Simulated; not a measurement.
# TaRu5: further runs on a relaxed guess, part 2 of 4

Aim: for this structure of TaRu5, see whether it has a gap, which orbitals make up the states near it and how charge is shared, tighten the relaxation, compute its phonons and repeat the electronic structure at other levels of theory.

DFT PBE, scalar-relativistic, plane waves, PAW. The steps go on from the part before.

## (3) Tight relaxation for the response runs, on the response runs' mesh and smearing

Input file input.yaml:

```yaml
crystal:
  lattice:
    - [4.7882322936, 2.89e-08, 0.0]
    - [-2.3941161718, 4.1467307911, 0.0]
    - [0.0, 0.0, 4.3748131]
  atoms:
    - { symbol: Ta, position: [0.0, 0.0, 0.5] }
    - { symbol: Ru, position: [0.0, 0.653791, 0.0] }
    - { symbol: Ru, position: [0.653791, 0.0, 0.0] }
    - { symbol: Ru, position: [0.346209, 0.346209, 0.0] }
    - { symbol: Ru, position: [0.3333333333, 0.6666666667, 0.5] }
    - { symbol: Ru, position: [0.6666666667, 0.3333333333, 0.5] }
basis:
  ecutwfc: 420
kpoints:
  mp_grid: { grid: [12, 12, 8] }
hamiltonian:
  xc: pbe
scf:
  occupations: { method: fermi_dirac, width: 0.15 }
output:
  forces: true
  stress: true
  eigenvalues: true
relax:
  adjacent_minimum: "off"
  f_tol: 0.001
  max_steps: 60
  cell: { stress_tol: 0.01 }
```

Launch:

```console
dft run input.yaml --threads 4 --pin off --max-ram 8192MiB --backend cpu --events-out ev --progress --plain --runs-dir out
```

Log:

```text
Warning: RAYON_NUM_THREADS=4 ignored (pool sized by the plan → 4); use --threads N
band count auto-derived: 57 (N_el = 93.0; filled up to band 47; 56 by the electrons, moments and atoms)
Engine: dft, x86_64-unknown-linux-gnu
Pseudopotentials: kind: paw
Pseudopotential: Ta, paw, valence charge 13, recommended cutoff 420 eV (normal), Ta.paw
Pseudopotential: Ru, paw, valence charge 16, recommended cutoff 420 eV (normal), Ru.paw
Functional definition: PBE
  parameter kappa = 0.804
  parameter beta = 0.06672455060314922
  exchange = pbe_x(kappa = kappa, mu = beta*pi^2/3)
  correlation = pbe_c(beta = beta)
Crystal: 6 atoms, lattice volume = 86.864 Å³
Basis set: ecut = 420 eV, 1683 PW (Γ), exchange–correlation on 72×72×60 points (8 copies of the dense FFT grid, shifted against one another)
Bands: 57, of which v1, the nominal top of the filled ones, is band 47 counted from 1 (46 counted from 0)
Symmetry: 12 space group operations
Space group: P-62m (ITA 189), of the structure as read, at distance tolerance 4.4e-5 Å
k-points: 95 of 1152 (time reversal used)
Non-local potential: Ta, projectors of the file, l = 0: 3, l = 1: 2, l = 2: 2, l = 3: 1
Non-local potential: Ru, projectors of the file, l = 0: 3, l = 1: 2, l = 2: 2, l = 3: 1
PAW form: soft (Blöchl's): semilocal exchange-correlation on the pseudo side does not see the compensation charge
PAW one-centre angular grid: Ta, 590 points (default); XC on 64 Gauss nodes
PAW one-centre angular grid: Ru, 590 points (default); XC on 64 Gauss nodes
Initial density: superposition of atomic densities (neutral atoms: chi_scale 0, normalization atom), corrected by the library's trained network
Initial wavefunctions: pseudopotential atomic-orbital guess
Functional: x = pbe(κ = 0.804, μ = 0.2195149727645171), c = pbe(β = 0.06672455060314922)
SCF iter   1: F=—  HF=-39326.510524 eV  |F-HF|=—  |Δ(HF+E_count)|=         —  Δρ=1.12e-2  dr2=1.18e-1  ethr=1.77e-3  ⟨swp⟩=5.1  Hψ=16694  notcnv=0
preconditioner: auto → Kerker (q_TF=auto, 2.760 Å⁻¹)  [metal: Δε(μ)=0.002 eV  Ē_g=5.016 eV  σ=0.150 eV  W_gap=0.00  n_scr=26 (ndim 8)  ℏωp=26.7 eV  f_vac=0.000  D(μ)=5.92/eV (n_scr^D=70)]
SCF iter   2: F=—  HF=-39326.510406 eV  |F-HF|=—  |Δ(HF+E_count)|=   1.18e-4  Δρ=6.05e-3  dr2=3.30e-2  ethr=1.27e-4  ⟨swp⟩=1.0  Hψ=6271  notcnv=0
SCF iter   3: F=—  HF=-39326.509644 eV  |F-HF|=—  |Δ(HF+E_count)|=   7.62e-4  Δρ=6.95e-4  dr2=4.14e-4  ethr=3.55e-5  ⟨swp⟩=1.2  Hψ=5483  notcnv=0
SCF iter   4: F=—  HF=-39326.509606 eV  |F-HF|=—  |Δ(HF+E_count)|=   3.83e-5  Δρ=1.34e-4  dr2=1.29e-5  ethr=4.45e-7  ⟨swp⟩=2.0  Hψ=9804  notcnv=0
SCF iter   5: F=—  HF=-39326.509677 eV  |F-HF|=—  |Δ(HF+E_count)|=   7.11e-5  Δρ=4.22e-5  dr2=1.63e-6  ethr=1.39e-8  ⟨swp⟩=2.5  Hψ=9700  notcnv=0
SCF iter   6: F=—  HF=-39326.509677 eV  |F-HF|=—  |Δ(HF+E_count)|=   8.77e-8  Δρ=1.10e-5  dr2=1.12e-7  ethr=1.75e-9  ⟨swp⟩=2.4  Hψ=8403  notcnv=0
SCF iter   7: F=-39326.509677 eV  HF=-39326.509677 eV  |F-HF|=2.39e-9  |Δ(HF+E_count)|=   6.74e-9  Δρ=2.85e-6  dr2=5.89e-9  ethr=1.08e-10  ⟨swp⟩=4.4  Hψ=16405  notcnv=0
SCF 1 converged in 7 iterations: F = -39326.509677 eV  dr2 = 5.89e-9
relax step   1: F+E_penalty+E_count = -39326.50967658 eV  Δ(F+E_penalty+E_count) = +0.000e0 eV  max|allowed force component| = 3.487e-2 eV/Å  Δτ_max = 0.0000 Å  P = +0.531 GPa  Ω = 86.864 Å³  (7 SCF iters, dr2 threshold 1.00e-7 eV, accepted)
Crystal: 6 atoms, lattice volume = 87.274 Å³
Initial density: handed on by an earlier stage of this run
Initial wavefunctions: those handed on with the density
iter 1 solved again at ethr=2.19e-6 eV; its pass at ethr=3.10e-3 eV (dr2=2.03e-3 eV) is discarded
SCF iter   1: F=—  HF=-39326.509533 eV  |F-HF|=—  |Δ(HF+E_count)|=         —  Δρ=1.06e-3  dr2=2.08e-3  ethr=2.19e-6  ⟨swp⟩=2.0  Hψ=20881  notcnv=0
preconditioner: auto → Kerker (q_TF=auto, 2.757 Å⁻¹)  [metal: Δε(μ)=0.001 eV  Ē_g=5.000 eV  σ=0.150 eV  W_gap=0.00  n_scr=26 (ndim 8)  ℏωp=26.7 eV  f_vac=0.000  D(μ)=6.05/eV (n_scr^D=70)]
SCF iter   2: F=—  HF=-39326.509342 eV  |F-HF|=—  |Δ(HF+E_count)|=   1.91e-4  Δρ=5.41e-4  dr2=5.64e-4  ethr=2.19e-6  ⟨swp⟩=1.0  Hψ=5418  notcnv=0
SCF iter   3: F=—  HF=-39326.509346 eV  |F-HF|=—  |Δ(HF+E_count)|=   4.07e-6  Δρ=7.64e-5  dr2=9.75e-6  ethr=6.07e-7  ⟨swp⟩=1.2  Hψ=5542  notcnv=0
iter 4 did not close the SCF: its close was put off for the readings that it lacked (scf_convergence_deferred on its scf_iter line)
SCF iter   4: F=-39326.509344 eV  HF=-39326.509344 eV  |F-HF|=1.50e-7  |Δ(HF+E_count)|=   1.94e-6  Δρ=1.62e-5  dr2=2.74e-7  ethr=1.05e-8  ⟨swp⟩=1.9  Hψ=6159  notcnv=0
iter 5 did not close the SCF: its close was put off for the readings that it lacked (scf_convergence_deferred on its scf_iter line)
SCF iter   5: F=-39326.509344 eV  HF=-39326.509344 eV  |F-HF|=6.74e-9  |Δ(HF+E_count)|=   1.85e-8  Δρ=3.85e-6  dr2=1.22e-8  ethr=2.94e-10  ⟨swp⟩=2.0  Hψ=9885  notcnv=0
SCF iter   6: F=-39326.509344 eV  HF=-39326.509344 eV  |F-HF|=4.15e-10  |Δ(HF+E_count)|=   1.35e-9  Δρ=7.70e-7  dr2=7.14e-10  ethr=1.32e-11  ⟨swp⟩=1.6  Hψ=14042  notcnv=0
the search or the solves at the SCF's close seem to have found levels that the self-consistency loop had missed (the run counts 1). By its estimate they hold under 1e-12 electrons; where the run keeps them, the occupations were computed again with them
SCF 2 converged in 6 iterations: F = -39326.509344 eV  dr2 = 7.14e-10
relax step   2: F+E_penalty+E_count = -39326.50934423 eV  Δ(F+E_penalty+E_count) = +3.323e-4 eV  max|allowed force component| = 3.196e-3 eV/Å  Δτ_max = 0.0024 Å  P = -0.785 GPa  Ω = 87.274 Å³  energy of the carried Pulay correction = -1.765e-4 eV  (6 SCF iters, dr2 threshold 6.00e-7 eV, rejected (line search))
Crystal: 6 atoms, lattice volume = 87.035 Å³
iter 1 solved again at ethr=9.49e-7 eV; its pass at ethr=3.10e-3 eV (dr2=8.82e-4 eV) is discarded
SCF iter   1: F=—  HF=-39326.510206 eV  |F-HF|=—  |Δ(HF+E_count)|=         —  Δρ=6.41e-4  dr2=8.63e-4  ethr=9.49e-7  ⟨swp⟩=2.0  Hψ=20411  notcnv=0
preconditioner: auto → Kerker (q_TF=auto, 2.759 Å⁻¹)  [metal: Δε(μ)=0.006 eV  Ē_g=5.016 eV  σ=0.150 eV  W_gap=0.01  n_scr=26 (ndim 8)  ℏωp=26.7 eV  f_vac=0.000  D(μ)=6.02/eV (n_scr^D=70)]
SCF iter   2: F=—  HF=-39326.510127 eV  |F-HF|=—  |Δ(HF+E_count)|=   7.90e-5  Δρ=3.28e-4  dr2=2.44e-4  ethr=9.27e-7  ⟨swp⟩=1.0  Hψ=5418  notcnv=0
SCF iter   3: F=—  HF=-39326.510095 eV  |F-HF|=—  |Δ(HF+E_count)|=   3.22e-5  Δρ=4.54e-5  dr2=4.33e-6  ethr=2.63e-7  ⟨swp⟩=1.2  Hψ=5569  notcnv=0
SCF iter   4: F=—  HF=-39326.510176 eV  |F-HF|=—  |Δ(HF+E_count)|=   8.13e-5  Δρ=1.03e-5  dr2=1.15e-7  ethr=4.65e-9  ⟨swp⟩=1.9  Hψ=6430  notcnv=0
SCF iter   5: F=—  HF=-39326.510176 eV  |F-HF|=—  |Δ(HF+E_count)|=   5.94e-9  Δρ=2.17e-6  dr2=3.89e-9  ethr=1.24e-10  ⟨swp⟩=2.0  Hψ=9885  notcnv=0
SCF iter   6: F=—  HF=-39326.510176 eV  |F-HF|=—  |Δ(HF+E_count)|=  3.49e-10  Δρ=4.66e-7  dr2=1.79e-10  ethr=4.18e-12  ⟨swp⟩=2.2  Hψ=7778  notcnv=0
SCF iter   7: F=—  HF=-39326.510176 eV  |F-HF|=—  |Δ(HF+E_count)|=    0.00e0  Δρ=8.87e-8  dr2=7.00e-12  ethr=1.00e-12  ⟨swp⟩=1.0  Hψ=5415  notcnv=0
SCF iter   8: F=-39326.510176 eV  HF=-39326.510176 eV  |F-HF|=0.00e0  |Δ(HF+E_count)|=  7.28e-12  Δρ=1.90e-8  dr2=2.99e-13  ethr=1.00e-12  ⟨swp⟩=5.0  Hψ=21226  notcnv=0
SCF 3 converged in 8 iterations: F = -39326.510176 eV  dr2 = 2.99e-13
relax step   3: F+E_penalty+E_count = -39326.51017588 eV  Δ(F+E_penalty+E_count) = -4.993e-4 eV  max|allowed force component| = 7.360e-3 eV/Å  Δτ_max = 0.0023 Å  P = -0.031 GPa  Ω = 87.035 Å³  energy of the carried Pulay correction = -7.372e-5 eV  (8 SCF iters, accepted)
Crystal: 6 atoms, lattice volume = 87.029 Å³
iter 1 solved again at ethr=6.92e-9 eV; its pass at ethr=3.10e-3 eV (dr2=6.43e-6 eV) is discarded
SCF iter   1: F=—  HF=-39326.510113 eV  |F-HF|=—  |Δ(HF+E_count)|=         —  Δρ=7.94e-5  dr2=6.42e-6  ethr=6.92e-9  ⟨swp⟩=1.9  Hψ=15921  notcnv=0
preconditioner: auto → Kerker (q_TF=auto, 2.759 Å⁻¹)  [metal: Δε(μ)=0.005 eV  Ē_g=5.018 eV  σ=0.150 eV  W_gap=0.01  n_scr=26 (ndim 8)  ℏωp=26.7 eV  f_vac=0.000  D(μ)=6.02/eV (n_scr^D=70)]
SCF iter   2: F=—  HF=-39326.510187 eV  |F-HF|=—  |Δ(HF+E_count)|=   7.35e-5  Δρ=4.50e-5  dr2=2.29e-6  ethr=6.90e-9  ⟨swp⟩=1.0  Hψ=5416  notcnv=0
SCF iter   3: F=—  HF=-39326.510187 eV  |F-HF|=—  |Δ(HF+E_count)|=   3.47e-7  Δρ=6.61e-6  dr2=4.50e-8  ethr=2.46e-9  ⟨swp⟩=2.2  Hψ=7009  notcnv=0
iter 4 did not close the SCF: its close was put off for the readings that it lacked (scf_convergence_deferred on its scf_iter line)
SCF iter   4: F=-39326.510187 eV  HF=-39326.510187 eV  |F-HF|=1.13e-9  |Δ(HF+E_count)|=   7.73e-9  Δρ=1.63e-6  dr2=1.89e-9  ethr=4.83e-11  ⟨swp⟩=2.1  Hψ=9559  notcnv=0
iter 5 did not close the SCF: its close was put off for the readings that it lacked (scf_convergence_deferred on its scf_iter line)
SCF iter   5: F=-39326.510187 eV  HF=-39326.510187 eV  |F-HF|=1.46e-10  |Δ(HF+E_count)|=  1.09e-10  Δρ=4.55e-7  dr2=2.09e-10  ethr=2.04e-12  ⟨swp⟩=2.0  Hψ=8561  notcnv=0
SCF iter   6: F=-39326.510187 eV  HF=-39326.510187 eV  |F-HF|=0.00e0  |Δ(HF+E_count)|=  4.37e-11  Δρ=1.08e-7  dr2=1.27e-11  ethr=1.00e-12  ⟨swp⟩=2.0  Hψ=15620  notcnv=0
SCF 4 converged in 6 iterations: F = -39326.510187 eV  dr2 = 1.27e-11
relax step   4: F+E_penalty+E_count = -39326.51018657 eV  Δ(F+E_penalty+E_count) = -1.068e-5 eV  max|allowed force component| = 2.106e-3 eV/Å  Δτ_max = 0.0005 Å  P = -0.014 GPa  Ω = 87.029 Å³  energy of the carried Pulay correction = -7.099e-5 eV  (6 SCF iters, dr2 threshold 3.39e-9 eV, accepted)
Crystal: 6 atoms, lattice volume = 87.024 Å³
iter 1 solved again at ethr=1.77e-9 eV; its pass at ethr=3.10e-3 eV (dr2=1.64e-6 eV) is discarded
SCF iter   1: F=—  HF=-39326.510116 eV  |F-HF|=—  |Δ(HF+E_count)|=         —  Δρ=3.60e-5  dr2=1.64e-6  ethr=1.77e-9  ⟨swp⟩=1.5  Hψ=15705  notcnv=0
SCF iter   2: F=—  HF=-39326.510190 eV  |F-HF|=—  |Δ(HF+E_count)|=   7.40e-5  Δρ=2.02e-5  dr2=5.59e-7  ethr=1.76e-9  ⟨swp⟩=1.0  Hψ=5416  notcnv=0
SCF iter   3: F=—  HF=-39326.510190 eV  |F-HF|=—  |Δ(HF+E_count)|=   8.29e-8  Δρ=3.10e-6  dr2=1.02e-8  ethr=6.01e-10  ⟨swp⟩=1.9  Hψ=6137  notcnv=0
iter 4 did not close the SCF: its close was put off for the readings that it lacked (scf_convergence_deferred on its scf_iter line)
SCF iter   4: F=-39326.510190 eV  HF=-39326.510190 eV  |F-HF|=3.78e-10  |Δ(HF+E_count)|=   1.85e-9  Δρ=8.10e-7  dr2=5.30e-10  ethr=1.10e-11  ⟨swp⟩=2.0  Hψ=9854  notcnv=0
iter 5 did not close the SCF: its close was put off for the readings that it lacked (scf_convergence_deferred on its scf_iter line)
SCF iter   5: F=-39326.510190 eV  HF=-39326.510190 eV  |F-HF|=2.18e-11  |Δ(HF+E_count)|=  4.37e-11  Δρ=2.32e-7  dr2=5.24e-11  ethr=1.00e-12  ⟨swp⟩=2.4  Hψ=7284  notcnv=0
SCF iter   6: F=-39326.510190 eV  HF=-39326.510190 eV  |F-HF|=0.00e0  |Δ(HF+E_count)|=  1.46e-11  Δρ=5.39e-8  dr2=3.08e-12  ethr=1.00e-12  ⟨swp⟩=2.0  Hψ=15642  notcnv=0
SCF 5 converged in 6 iterations: F = -39326.510190 eV  dr2 = 3.08e-12
relax step   5: F+E_penalty+E_count = -39326.51018953 eV  Δ(F+E_penalty+E_count) = -2.960e-6 eV  max|allowed force component| = 4.920e-6 eV/Å  Δτ_max = 0.0002 Å  P = +0.000 GPa  Ω = 87.024 Å³  energy of the carried Pulay correction = -6.889e-5 eV  (6 SCF iters, dr2 threshold 5.82e-10 eV, accepted)
Initial wavefunctions: pseudopotential atomic-orbital guess (no wavefunctions were taken with the density)
iter 1 solved again at ethr=8.39e-8 eV; its pass at ethr=3.10e-3 eV (dr2=7.80e-5 eV) is discarded
SCF iter   1: F=—  HF=-39326.510177 eV  |F-HF|=—  |Δ(HF+E_count)|=         —  Δρ=6.16e-6  dr2=6.26e-9  ethr=8.39e-8  ⟨swp⟩=3.2  Hψ=31989  notcnv=0
eigensolver tolerance schedule: the retry pair's looser diagonalisation over-reported the residual by 12475.13 of it (diagonalisation noise at 0.51 of the residual, at the tolerance the schedule requests for it); recorded, not acted on — ethr = c·dr2/N_el stays at c = 1.0e-1
SCF iter   2: F=—  HF=-39326.510257 eV  |F-HF|=—  |Δ(HF+E_count)|=   7.97e-5  Δρ=3.05e-6  dr2=1.22e-9  ethr=6.73e-12  ⟨swp⟩=3.0  Hψ=12563  notcnv=0
SCF iter   3: F=—  HF=-39326.510257 eV  |F-HF|=—  |Δ(HF+E_count)|=  5.02e-10  Δρ=1.08e-6  dr2=1.56e-10  ethr=1.31e-12  ⟨swp⟩=2.0  Hψ=9878  notcnv=0
iter 4 did not close the SCF: its close was put off for the readings that it lacked (scf_convergence_deferred on its scf_iter line)
SCF iter   4: F=-39326.510257 eV  HF=-39326.510257 eV  |F-HF|=7.28e-12  |Δ(HF+E_count)|=  9.46e-11  Δρ=5.86e-8  dr2=1.20e-12  ethr=1.00e-12  ⟨swp⟩=1.0  Hψ=5415  notcnv=0
iter 5 did not close the SCF: its close was put off for the readings that it lacked (scf_convergence_deferred on its scf_iter line)
SCF iter   5: F=-39326.510257 eV  HF=-39326.510257 eV  |F-HF|=7.28e-12  |Δ(HF+E_count)|=  7.28e-12  Δρ=1.16e-8  dr2=8.06e-14  ethr=1.00e-12  ⟨swp⟩=1.0  Hψ=5415  notcnv=0
iter 6 did not close the SCF: its close was put off for the readings that it lacked (scf_convergence_deferred on its scf_iter line)
SCF iter   6: F=-39326.510257 eV  HF=-39326.510257 eV  |F-HF|=7.28e-12  |Δ(HF+E_count)|=  7.28e-12  Δρ=2.50e-9  dr2=3.49e-15  ethr=1.00e-12  ⟨swp⟩=1.0  Hψ=5415  notcnv=0
iter 7 did not close the SCF: its close was put off for the readings that it lacked (scf_convergence_deferred on its scf_iter line)
SCF iter   7: F=-39326.510257 eV  HF=-39326.510257 eV  |F-HF|=1.46e-11  |Δ(HF+E_count)|=    0.00e0  Δρ=6.90e-10  dr2=2.68e-16  ethr=1.00e-12  ⟨swp⟩=1.0  Hψ=5415  notcnv=0
SCF iter   8: F=-39326.510257 eV  HF=-39326.510257 eV  |F-HF|=1.46e-11  |Δ(HF+E_count)|=    0.00e0  Δρ=2.14e-10  dr2=2.10e-17  ethr=1.00e-12  ⟨swp⟩=2.0  Hψ=15353  notcnv=0
SCF 6 converged in 8 iterations: F = -39326.510257 eV  dr2 = 2.10e-17
relax step   6: F+E_penalty+E_count = -39326.51025663 eV  Δ(F+E_penalty+E_count) = -6.710e-5 eV  max|allowed force component| = 1.158e-5 eV/Å  Δτ_max = 0.0000 Å  P = -0.001 GPa  Ω = 87.024 Å³  stress off target by 1.32e-3 GPa  SCF on the basis re-selected at this cell (its energy is not comparable with the rows above)  (8 SCF iters)
basis re-selected at this cell: Δ(F+E_penalty+E_count) = -6.710e-5 eV, ΔP = -0.001 GPa vs the last step (what re-selecting the basis moved, of the pressure what is left beyond the Pulay correction that the steps carried, after the strain that the cell walked since its last selection, with what the two solves' SCF thresholds leave and, on support functions, any second-order correction that the steps lacked; it is no measure of the basis error at this ecutwfc). This SCF's stress stands 1.32e-3 GPa from its target on what of the cell is left free (relax.cell.stress_tol is 1.00e-2 GPa) and its largest allowed force component is 1.16e-5 eV/Å (relax.f_tol is 1.00e-3 eV/Å): within both
SCF converged after 8 iterations
Free energy (F): -39326.510257 eV
Harris-Foulkes:  -39326.510257 eV  (|F-HF|=1.46e-11)
Internal energy: -39326.065007 eV  (E = F + TS)
E sigma→0 (E₀):  -39326.287632 eV
Entropy (-TS):   -0.445249 eV (-74.208 meV/atom)
Fermi energy:    22.024884 eV
--- Per-component energies (eV) ---
  E_band       = -423.076855
  E_kinetic    = 2937.212845
  E_local      = -7166.823318  (includes V_loc(G=0)·N_el)
  E_nonlocal   = 1730.697061
  E_hartree    = 2349.014462
  E_xc         = -1171.169046
  E_vxc        = -1400.083940  (∫ρ·V_xc dr)
  E_paw        = -25700.763873  (= ΣΔE_a)
  E_vpaw       = -1222.107667  (= ΣTr[D̂ρ^β])
  E_aug_tail   = -0.000761  (compensation charges beyond the density's cutoff)
  E_ewald      = -12304.232378
  E_smearing   = -0.445249  (= −TS)
  E_closure    = 0.000000  (closes the sum)
  Σ components = -39326.510257   (vs F -39326.510257, Δ=0.00e0)
--- Forces (eV/Å), atoms counted from 1 ---
  atom   1  Ta    -0.00000000     0.00000000     0.00000000
  atom   2  Ru     0.00000579    -0.00001003     0.00000000
  atom   3  Ru    -0.00001158    -0.00000000    -0.00000000
  atom   4  Ru     0.00000579     0.00001003    -0.00000000
  atom   5  Ru    -0.00000000     0.00000000     0.00000000
  atom   6  Ru     0.00000000     0.00000000    -0.00000000
  max |Σ_I F_I| component: 6.88e-17 eV/Å
--- Stress (GPa, compression-positive) ---
       -0.001320       0.000000      -0.000000
       -0.000000      -0.001320      -0.000000
       -0.000000      -0.000000       0.000346
  P = ⅓ Tr σ = -0.0008 GPa (-0.008 kbar)
--- Band table (eV; the first three rows and the last of 95) ---
  k-point 0: bands = ["-50.6914", "-50.5648", "-50.5506", "-50.5218", "-50.5218", "-45.5115", "-21.0576", "-20.8282", "-20.8282", "-20.8234", "-20.6291", "-20.6291", "-20.6183", "-20.6004", "-20.5071", "-20.5071", "-20.4478", "-20.4478", "-20.2651", "-20.2651", "-20.2277", "-12.0596", "-12.0596", "-12.0391", "14.2390", "16.4016", "17.1248", "17.1248", "18.1929", "18.3066", "18.3066", "18.3066", "18.7945", "18.7945", "19.3057", "19.8632", "19.8632", "19.9693", "19.9693", "19.9801", "20.2676", "20.6944", "20.6944", "21.2920", "21.2920", "21.7570", "21.7570", "23.0339", "23.5070", "23.5070", "23.5082", "24.1051", "24.1051", "25.1728", "25.5340", "25.5340", "28.4787"]
  k-point 1: bands = ["-50.6861", "-50.5648", "-50.5560", "-50.5218", "-50.5218", "-45.5116", "-21.0306", "-20.8741", "-20.8283", "-20.8283", "-20.6634", "-20.6634", "-20.6029", "-20.5664", "-20.4918", "-20.4918", "-20.4269", "-20.4269", "-20.2668", "-20.2668", "-20.2535", "-12.0588", "-12.0588", "-12.0404", "14.4105", "16.4483", "17.2383", "17.2383", "18.0769", "18.2632", "18.2632", "18.3107", "18.7979", "18.7979", "19.3855", "19.6978", "19.6978", "19.9219", "20.0836", "20.0836", "20.1888", "20.6078", "20.6078", "21.4570", "21.4570", "21.7622", "21.7622", "22.9393", "23.0837", "23.3013", "23.3013", "24.0768", "24.0768", "25.2852", "25.2852", "25.3008", "28.5919"]
  k-point 2: bands = ["-50.6710", "-50.5712", "-50.5648", "-50.5217", "-50.5217", "-45.5118", "-20.9566", "-20.9541", "-20.8364", "-20.8364", "-20.7022", "-20.7022", "-20.6086", "-20.4970", "-20.4970", "-20.4831", "-20.3706", "-20.3706", "-20.3252", "-20.2710", "-20.2710", "-12.0569", "-12.0569", "-12.0435", "14.8944", "16.5536", "17.5477", "17.5477", "17.8446", "18.1600", "18.1600", "18.3148", "18.8034", "18.8034", "19.5374", "19.5731", "19.5731", "19.7991", "19.9841", "20.0827", "20.0827", "20.4464", "20.4464", "21.6677", "21.6677", "21.7310", "21.8888", "21.8888", "22.8086", "22.8086", "23.1878", "23.9561", "23.9561", "24.9330", "24.9330", "25.5567", "28.9289"]
  k-point 94: bands = ["-50.5953", "-50.5953", "-50.5596", "-50.5596", "-50.5410", "-45.5132", "-20.9690", "-20.9690", "-20.9115", "-20.7520", "-20.7520", "-20.6652", "-20.4658", "-20.4658", "-20.4317", "-20.4138", "-20.3887", "-20.3887", "-20.3695", "-20.3660", "-20.3660", "-12.0565", "-12.0565", "-12.0477", "16.7380", "16.9636", "16.9636", "16.9687", "16.9687", "17.0330", "18.3984", "18.3984", "18.4303", "18.4303", "18.4691", "18.8267", "20.9491", "20.9491", "20.9608", "21.0551", "21.1897", "21.1897", "21.2959", "21.3781", "21.3781", "21.8756", "21.9509", "21.9509", "22.7424", "22.9270", "23.4580", "23.4580", "24.1937", "24.1937", "24.5364", "25.6397", "25.6397"]
--- Relaxed structure (5 steps of the walk, 4 accepted, 1 SCFs on fresh bases) ---
  F+E_penalty+E_count = -39326.51025663 eV   max|allowed force component| = 1.158e-5 eV/Å   (the final SCF, on the basis selected at the relaxed cell)
  cell:  # Å, volume = 87.0240 Å³
    - [4.79374736510862, 2.891702487697388e-8, 6.094273145862718e-20]
    - [-2.3968737075971887, 4.15150698305027, -3.047136604768241e-20]
    - [5.568089507458684e-20, 3.80495740247202e-34, 4.372783377008599]
  atoms:
    - { symbol: Ta, position: [7.946439082045718e-21, -1.0894146519644803e-21, 0.49999999999999994] }
    - { symbol: Ru, position: [1.2657615725924814e-40, 0.6544168149596463, -6.337101106104473e-21] }
    - { symbol: Ru, position: [0.6544168149596463, 5.87678737994424e-20, 1.2674202079786673e-20] }
    - { symbol: Ru, position: [0.34558318504035346, 0.3455831850403534, -6.337100973682606e-21] }
    - { symbol: Ru, position: [0.3333333333333333, 0.6666666666666666, 0.49999999999999994] }
    - { symbol: Ru, position: [0.6666666666666667, 0.33333333333333326, 0.49999999999999994] }
```

Wall time 30 s (4 threads of Intel Xeon 6975P-C (Granite Rapids), shared host); peak memory 0.7 GiB.

Step by step:

```
step  E - E(step 1) (eV/cell)  largest force component (eV/Å)  pressure (GPa)  volume (Å³)
   1                   0.0000                          0.0349            0.53        86.86
   2                   0.0003                          0.0032           -0.78        87.27
   3                  -0.0005                          0.0074           -0.03        87.04
   4                  -0.0005                          0.0021           -0.01        87.03
   5                  -0.0005                          0.0000            0.00        87.02
   6                  -0.0006                          0.0000            0.00        87.02
```

Step 1 is the start. Step 6 repeats the geometry before it on a plane-wave basis chosen anew for that cell, so its energy need not be comparable with the rows above. Step 2 was tried and not accepted.

|  | before | after | change |
| --- | --- | --- | --- |
| a (Å) | 4.788 | 4.794 | +0.1 % |
| b (Å) | 4.788 | 4.794 | +0.1 % |
| c (Å) | 4.375 | 4.373 | 0.0 % |
| volume (Å³/atom) | 14.48 | 14.50 | +0.2 % |
| shortest distance (Å) | 2.690 | 2.691 | 0.0 % |
| space group (0.01 Å) | P-62m | P-62m | same |

Forces and stress were held to the start's 12 operations: a distortion of lower symmetry was not tested.

[end of part 2 of 4]
